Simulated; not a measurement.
**A bilayer of two BH₂N sheets of the chair type: slide and spacing of two sheets**

Computed with an electronic-structure code (DFT PBE+D3(BJ), scalar-relativistic, plane waves, PAW, unless a step's input says otherwise).

## Step 1: The structure to begin with

It takes space group P3m1 (No. 156, trigonal). Conventional cell: a = 2.531 Å, b = 2.531 Å, c = 32.000 Å, α = 90.00°, β = 90.00°, γ = 120.00°. B (site symmetry 3m) has 1 H at 1.15 Å as nearest neighbours. N (site symmetry 3m) has 1 H at 1.02 Å as nearest neighbours. H (site symmetry 3m) is surrounded by 1 B at 1.15 Å. H (site symmetry 3m) is surrounded by 1 N at 1.02 Å.

As a file:

```xyz
4
Lattice="2.5311 0.0000 0.0000 -1.2656 2.1920 0.0000 0.0000 0.0000 32.0000" Properties=species:S:1:pos:R:3 pbc="T T T"
B     0.0000    1.4614   16.2583
N     1.2656    0.7307   15.7417
H     0.0000    1.4614   17.4083
H     1.2656    0.7307   14.7217
```

## Step 6: Setting up the map

Atoms count from 1 in the order of the input.

The upper layer of a bilayer is slid along a line and lifted, both layers rigid.

The axes are (1) slide of the upper layer along the first surface vector, from H8 above H3: 6 values from 0.00 to 2.15 Å, periodic; (2) distance between the facing planes of atoms: 6 values from 2.00 to 3.80 Å.

Nothing else is relaxed. Energies count from the two layers apart. Points are written as (first, second).

(The set-up runs are not shown.)

## Step 7: Point (1.29 Å, 2.00 Å)

The input, input.yaml:

```yaml
crystal:
  lattice:
    - [2.5834822261, 0.0, 0.0]
    - [-1.291741113, 2.237361238, 0.0]
    - [0.0, 0.0, 22.9959000448]
  atoms:
    - { symbol: B, position: [0.3333333333, 0.6666666667, 0.2631038436] }
    - { symbol: "N", position: [0.6666666667, 0.3333333333, 0.2406565868] }
    - { symbol: H, position: [0.3333333333, 0.6666666667, 0.3151844463] }
    - { symbol: H, position: [0.6666666667, 0.3333333333, 0.1956870569] }
    - { symbol: B, position: [0.5, 1.0, 0.4695732583] }
    - { symbol: "N", position: [0.8333333333, 0.6666666667, 0.4471260015] }
    - { symbol: H, position: [0.5, 1.0, 0.521653861] }
    - { symbol: H, position: [0.8333333333, 0.6666666667, 0.4021564716] }
basis:
  ecutwfc: 420
kpoints:
  mp_grid: { grid: [12, 12, 1] }
hamiltonian:
  xc: pbe
  dispersion: d3bj
scf:
  occupations: { method: gaussian, width: 0.05 }
output:
  forces: true
  eigenvalues: true
efield:
  axis: 3
  dipole_correction: true
  ramp_width: 0.04
```

Command:

```bash
$ dft run input.yaml --threads 1 --pin off --max-ram 3072MiB --backend cpu --events-out ev --progress --plain --runs-dir out
```

**Question.** How long does this run take on 1 thread of Arm Neoverse V1, shared host, and how much memory does it need?

About 17 s, with a peak of 0.35 GiB.
